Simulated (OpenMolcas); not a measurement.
# CHClGeNO (SMILES O=C=[N][GeH][Cl]): a chain of runs, part 3 of 4

OpenMolcas 26.06. Earlier steps stand in the parts before.

**5. An energy scan at SC-NEVPT2(3,3)/ANO-RCC-VDZP (DKH2, RICD fitting, pt2 variant SC-NEVPT2) (run 4)**

File step4.inp:

```
* CHClGeNO NEVPT2
>>> COPY $CurrDir/step2.RasOrb $Project.RasOrb
>>> ForEach K in (1, 2, 3, 4, 5, 6, 7, 8, 9)
&GATEWAY
COORD=$CurrDir/point$K.xyz
BASIS=ANO-RCC-VDZP
GROUP=NoSym
RICD
&SEWARD
&RASSCF
FILEORB=$Project.RasOrb
SPIN=2
NACTEL=3 0 0
INACTIVE=34
RAS2=3
ORBLISTING=Nothing
&CASPT2
SC-NEVPT2
FROZEN=17
>>> EndDo
```

Started as:

```
export MOLCAS_MEM=1860
pymolcas step4.inp > step4.log
```

The program printed:

```text
--- Start Module: gateway ---

                                              &GATEWAY

                       available to each process: 1.9 GB of memory, 1 thread

++    Symmetry information:
      ---------------------

                    Character Table for C1

                             E
                    a        1  x, y, xy, Rz, z, xz, Ry, yz, Rx, I
--

++    Basis set information:
      ----------------------

      Basis set label: O.ANO-RCC...3S2P1D.

      Electronic valence basis set:
      ------------------
      Associated Effective Charge   8.000000 au
      Associated Actual Charge      8.000000 au
      Nuclear Model: Point charge

      Shell  nPrim  nBasis  Cartesian Spherical Contaminant
         s      14       3        X
         p       9       2        X
         d       4       1                 X

      Basis set label: C.ANO-RCC...3S2P1D.

      Electronic valence basis set:
      ------------------
      Associated Effective Charge   6.000000 au
      Associated Actual Charge      6.000000 au
      Nuclear Model: Point charge

      Shell  nPrim  nBasis  Cartesian Spherical Contaminant
         s      14       3        X
         p       9       2        X
         d       4       1                 X

      Basis set label: N.ANO-RCC...3S2P1D.

      Electronic valence basis set:
      ------------------
      Associated Effective Charge   7.000000 au
      Associated Actual Charge      7.000000 au
      Nuclear Model: Point charge

      Shell  nPrim  nBasis  Cartesian Spherical Contaminant
         s      14       3        X
         p       9       2        X
         d       4       1                 X

      Basis set label: GE.ANO-RCC...5S4P2D.

      Electronic valence basis set:
      ------------------
      Associated Effective Charge  32.000000 au
      Associated Actual Charge     32.000000 au
      Nuclear Model: Point charge

      Shell  nPrim  nBasis  Cartesian Spherical Contaminant
         s      20       5        X
         p      17       4        X
         d      11       2                 X

      Basis set label: CL.ANO-RCC...4S3P1D.

      Electronic valence basis set:
      ------------------
      Associated Effective Charge  17.000000 au
      Associated Actual Charge     17.000000 au
      Nuclear Model: Point charge

      Shell  nPrim  nBasis  Cartesian Spherical Contaminant
         s      17       4        X
         p      12       3        X
         d       5       1                 X

      Basis set label: H.ANO-RCC...2S1P.

      Electronic valence basis set:
      ------------------
      Associated Effective Charge   1.000000 au
      Associated Actual Charge      1.000000 au
      Nuclear Model: Point charge

      Shell  nPrim  nBasis  Cartesian Spherical Contaminant
         s       8       2        X
         p       4       1        X
--

++    Molecular structure info:
      -------------------------

                    ************************************************
                    **** Cartesian Coordinates / bohr, angstrom ****
                    ************************************************

     Center  Label                x              y              z                     x              y              z
        1      O1               0.442408      -3.073092      -4.151600              0.234112      -1.626210      -2.196932
        2      C2              -0.062149      -1.944736      -2.336707             -0.032888      -1.029110      -1.236532
        3      N3              -0.690105      -0.875718      -0.424871             -0.365188      -0.463410      -0.224832
        4      GE4              0.107170       1.999689       1.321425              0.056712       1.058190       0.699268
        5      CL5              3.679108       1.844751       2.140682              1.946900       0.976200       1.132800
        6      H6              -1.412926       1.842086       3.818887             -0.747688       0.974790       2.020868

                    ***************************************
                    *    InterNuclear Distances / bohr    *
                    ***************************************

               1 O1            2 C2            3 N3            4 GE4           5 CL5           6 H6
    1 O1       0.000000
    2 C2       2.195814        0.000000
    3 N3       4.472085        2.278650        0.000000
    4 GE4      7.469906        5.382294        3.457335        0.000000
    5 CL5      8.617088        6.957314        5.750916        3.667959        0.000000
    6 H6       9.546198        7.352275        5.091013        2.927942        5.361454        0.000000

                    *******************************************
                    *    InterNuclear Distances / angstrom    *
                    *******************************************

               1 O1            2 C2            3 N3            4 GE4           5 CL5           6 H6
    1 O1       0.000000
    2 C2       1.161975        0.000000
    3 N3       2.366525        1.205810        0.000000
    4 GE4      3.952904        2.848187        1.829543        0.000000
    5 CL5      4.559967        3.681652        3.043254        1.941001        0.000000
    6 H6       5.051630        3.890657        2.694048        1.549400        2.837159        0.000000

                    **************************************
                    *    Valence Bond Angles / degree    *
                    **************************************
                          Atom centers                 Phi
                      1 O1       2 C2       3 N3       176.26
--

[... 133 lines left out ...]
                                         RASSCF iterations: Energy and convergence statistics
[... 23 lines left out ...]
      conf/sym  111     Coeff  Weight
[... 24 lines left out ...]
      Final state energy(ies):
[... 119 lines left out ...]
      Spin density orbitals for root   1 are written to the SPDORB.1 file
[... 93 lines left out ...]
      Reference energy:       -2725.8944161917
[... 16 lines left out ...]
      Total energy:           -2726.7459988678
[... 311 lines left out ...]
      Convergence after 20 iterations
[... 16 lines left out ...]
      Natural orbitals and occupation numbers for root  1
[... 23 lines left out ...]
::    RASSCF root number  1 Total energy:  -2725.91732447
[... 128 lines left out ...]
 ###    WARNING: User changed nr of frozen orbitals.                         ###
[... 84 lines left out ...]
      Total energy:           -2726.7681602179
[... 15 lines left out ...]
      Reference weight:           0.79011
[... 317 lines left out ...]
      Note: transformation to natural orbitals
[... 13 lines left out ...]
      *                                                    Final results                                                     *
[... 20 lines left out ...]
      Von Neumann Entropy (Root   1) =  0.60083
[... 173 lines left out ...]
      Imaginary shift                            0.00
[... 40 lines left out ...]
      Reference weight:           0.78748
[... 27 lines left out ...]
::    SC-NEVPT2 Root  1     Total energy:  -2726.76196335
[... 306 lines left out ...]
      printout of CI-coefficients larger than  0.05 for root  1
[... 14 lines left out ...]
++    Final optimization conditions:
[... 46 lines left out ...]
      Dipole Moment (debye):
[... 162 lines left out ...]
 Compute H0 matrices for state    1
[... 29 lines left out ...]
  FINAL SC-NEVPT2 RESULT:
[... 237 lines left out ...]
      Nuclear repulsion energy =  336.91545288
[... 90 lines left out ...]
      energy=   -2725.853953
[... 19 lines left out ...]
      RASSCF energy for state  1                  -2725.85395343
[... 129 lines left out ...]
      Natural orbitals for root   1 are written to the RASORB.1 file
[... 92 lines left out ...]
  FINAL PC-NEVPT2 RESULT:
[... 15 lines left out ...]
      Reference energy:       -2725.8539534234
[... 303 lines left out ...]
                                         RASSCF iterations: Energy and convergence statistics
[... 23 lines left out ...]
      conf/sym  111     Coeff  Weight
[... 24 lines left out ...]
      Final state energy(ies):
[... 120 lines left out ...]
      Spin density orbitals for root   1 are written to the SPDORB.1 file
[... 93 lines left out ...]
      Reference energy:       -2725.8466560292
[... 16 lines left out ...]
      Total energy:           -2726.6743020146
[... 311 lines left out ...]
      Convergence after 22 iterations
[... 16 lines left out ...]
      Natural orbitals and occupation numbers for root  1
[... 23 lines left out ...]
::    RASSCF root number  1 Total energy:  -2725.84688445
[... 129 lines left out ...]
 ###    WARNING: User changed nr of frozen orbitals.                         ###
[... 84 lines left out ...]
      Total energy:           -2726.6725223812
[... 15 lines left out ...]
      Reference weight:           0.79667
[... 317 lines left out ...]
      Note: transformation to natural orbitals
[... 12 lines left out ...]
      *                                                    Final results                                                     *
[... 20 lines left out ...]
      Von Neumann Entropy (Root   1) =  0.64308
[... 174 lines left out ...]
      Imaginary shift                            0.00
[... 40 lines left out ...]
      Reference weight:           0.79674
[... 27 lines left out ...]
::    SC-NEVPT2 Root  1     Total energy:  -2726.67160419
[... 306 lines left out ...]
      printout of CI-coefficients larger than  0.05 for root  1
[... 12 lines left out ...]
++    Final optimization conditions:
[... 46 lines left out ...]
      Dipole Moment (debye):
[... 46 lines left out ...]
++    Natural Bond Order analysis
      ---------------------------
      Based on LoProp computed density
      -------------------------------------------------------------------------------------
      Atom A       Atom B       Bond Order
        GE4          H6             0.806
      -------------------------------------------------------------------------------------
      NBO located      1.611 electrons involved in    1 bonds.
      NBO located      0.998 non-bonded electrons on atom O1
      NBO located      0.992 non-bonded electrons on atom O1
      NBO located      0.920 non-bonded electrons on atom O1
      NBO located      0.995 non-bonded electrons on atom C2
      NBO located      0.997 non-bonded electrons on atom N3
      NBO located      0.946 non-bonded electrons on atom N3
      NBO located      0.989 non-bonded electrons on atom GE4
      NBO located      1.003 non-bonded electrons on atom GE4
      NBO located      0.998 non-bonded electrons on atom GE4
      NBO located      0.998 non-bonded electrons on atom GE4
      NBO located      0.999 non-bonded electrons on atom GE4
      NBO located      0.999 non-bonded electrons on atom GE4
      NBO located      0.999 non-bonded electrons on atom GE4
      NBO located      0.999 non-bonded electrons on atom GE4
      NBO located      1.000 non-bonded electrons on atom GE4
      NBO located      1.000 non-bonded electrons on atom GE4
      NBO located      1.000 non-bonded electrons on atom GE4
      NBO located      1.000 non-bonded electrons on atom GE4
      NBO located      1.000 non-bonded electrons on atom GE4
      NBO located      1.000 non-bonded electrons on atom GE4
      NBO located      1.000 non-bonded electrons on atom CL5
      NBO located      1.000 non-bonded electrons on atom CL5
      NBO located      1.000 non-bonded electrons on atom CL5
      NBO located      1.000 non-bonded electrons on atom CL5
      NBO located      1.000 non-bonded electrons on atom CL5
      NBO located      1.000 non-bonded electrons on atom CL5
      The remaining    9.558 electrons are to be considered as diffuse
--

--

      Average orbitals are written to the RASORB file
      Natural orbitals for root   1 are written to the RASORB.1 file
      Spin density orbitals for root   1 are written to the SPDORB.1 file

--- Stop Module: rasscf /rc=_RC_ALL_IS_WELL_ ---
--- Module rasscf spent 3 seconds ---

--- Start Module: caspt2 ---

                                              &CASPT2

                       available to each process: 1.9 GB of memory, 1 thread

 ###############################################################################
 ###    WARNING: User changed nr of frozen orbitals.                         ###
 ###############################################################################

++    Wave function specifications:
      -----------------------------

      Number of closed shell electrons          34
      Number of electrons in active shells       3
      Max number of holes in RAS1 space          0
      Max number of electrons in RAS3 space      0
      Number of inactive orbitals               17
      Number of active orbitals                  3
      Number of secondary orbitals              55
      Spin quantum number                      0.5
      State symmetry                             1
      Number of CSFs                             8
      Number of CASSCF root(s) available         1
      NEVPT2 state passed to geometry opt.       1
      A file JOBMIX will be created
      This is a CASSCF or RASSCF reference function
--

++    Orbital specifications:
      -----------------------

      Symmetry species                           1
                                                 a
      Frozen orbitals                           17
      Inactive orbitals                         17
      Active orbitals                            3
      Secondary orbitals                        55
      Deleted orbitals                           0
      Number of basis functions                 92
--

++    NEVPT2 specifications:
      ----------------------

      Type of calculation                        SS-NEVPT2
      Internal contraction for energies          partially and strongly contracted
                                                 (PC-NEVPT2 and SC-NEVPT2)
      Denominator threshold for SC-NEVPT2        1.00E-09
      Fock operator                              state-specific
      0th-order Hamiltonian                      DYALL
      IPEA shift                                 0.00
      Real shift                                 0.00
      Imaginary shift                            0.00
      The input orbitals will be transformed to quasi-canonical
--

--------------------------------------------------------------------------------
 Estimated memory requirements:
  POLY3 :                   250248
  RHS:                      743740
  SIGMA :                   721240
  PRPCTL:                        0
 Available workspace:    232485428

++ NEVPT2 computation for group   1

********************************************************************************
 Multi-State initialization phase begins for group   1
--------------------------------------------------------------------------------
********************************************************************************
 Compute H0 matrices for state    1
--------------------------------------------------------------------------------
--------------------------------------------------------------------------------
 H0 matrices have been computed.

********************************************************************************
  NEVPT2 EQUATION SOLUTION
--------------------------------------------------------------------------------

  Total nr of NEVPT2 parameters:
   Before reduction:      673335
   After  reduction:      662285

 Variance of |WF0>:       3.6122144378
-----------------------------------------------------------------------------------------------------------------------------

  FINAL PC-NEVPT2 RESULT:

      Reference energy:       -2725.8465383032
      E2 (Non-variational):      -0.8245854589
      E2 (Variational):          -0.8245854589
      Total energy:           -2726.6711237621
      Residual norm:              0.0000000000
      Reference weight:           0.79677

      Contributions to the PC-NEVPT2 correlation energy
      Active & Virtual Only:         -0.0056119515
      One Inactive Excited:          -0.0613398930
      Two Inactive Excited:          -0.7576336144

  FINAL SC-NEVPT2 RESULT:

      Reference energy:       -2725.8465383032
      E2 (Non-variational):      -0.8245760527
      E2 (Variational):          -0.8245760527
      Total energy:           -2726.6711143559
      Residual norm:              0.0000000000
      Reference weight:           0.79678

      Contributions to the SC-NEVPT2 correlation energy
      Active & Virtual only:         -0.0056119903
      One Inactive Excited:          -0.0613309820
      Two Inactive Excited:          -0.7576330804

   (Skip denominator check etc. with SC-NEVPT2 wavefunction)

   (Skipping property calculation,
    use PROP keyword to activate)
--

  Total SC-NEVPT2 energies:
::    SC-NEVPT2 Root  1     Total energy:  -2726.67111436

  A NEW JOBIPH FILE NAMED 'JOBMIX' IS PREPARED.
********************************************************************************
--- Stop Module: caspt2 /rc=_RC_ALL_IS_WELL_ ---

>>> END FOREACH

.##################.
.# Happy landing! #.
.##################.

    Timing: Wall=122.49 User=111.98 System=10.32
```

Wall time 2.1 min (1 thread of Arm Neoverse V1, shared host); peak memory 0.24 GiB.

The scan, from its lowest point:

| Cl5–Ge4 (Å) | energy (kJ/mol) |
| --- | --- |
| 1.941 | 56.7 |
| 2.157 | 0.0 |
| 2.372 | 14.8 |
| 2.696 | 84.1 |
| 3.127 | 181.2 |
| 3.666 | 245.0 |
| 4.313 | 249.7 |
| 5.176 | 252.1 |
| 6.470 | 253.3 |

[end of part 3 of 4]
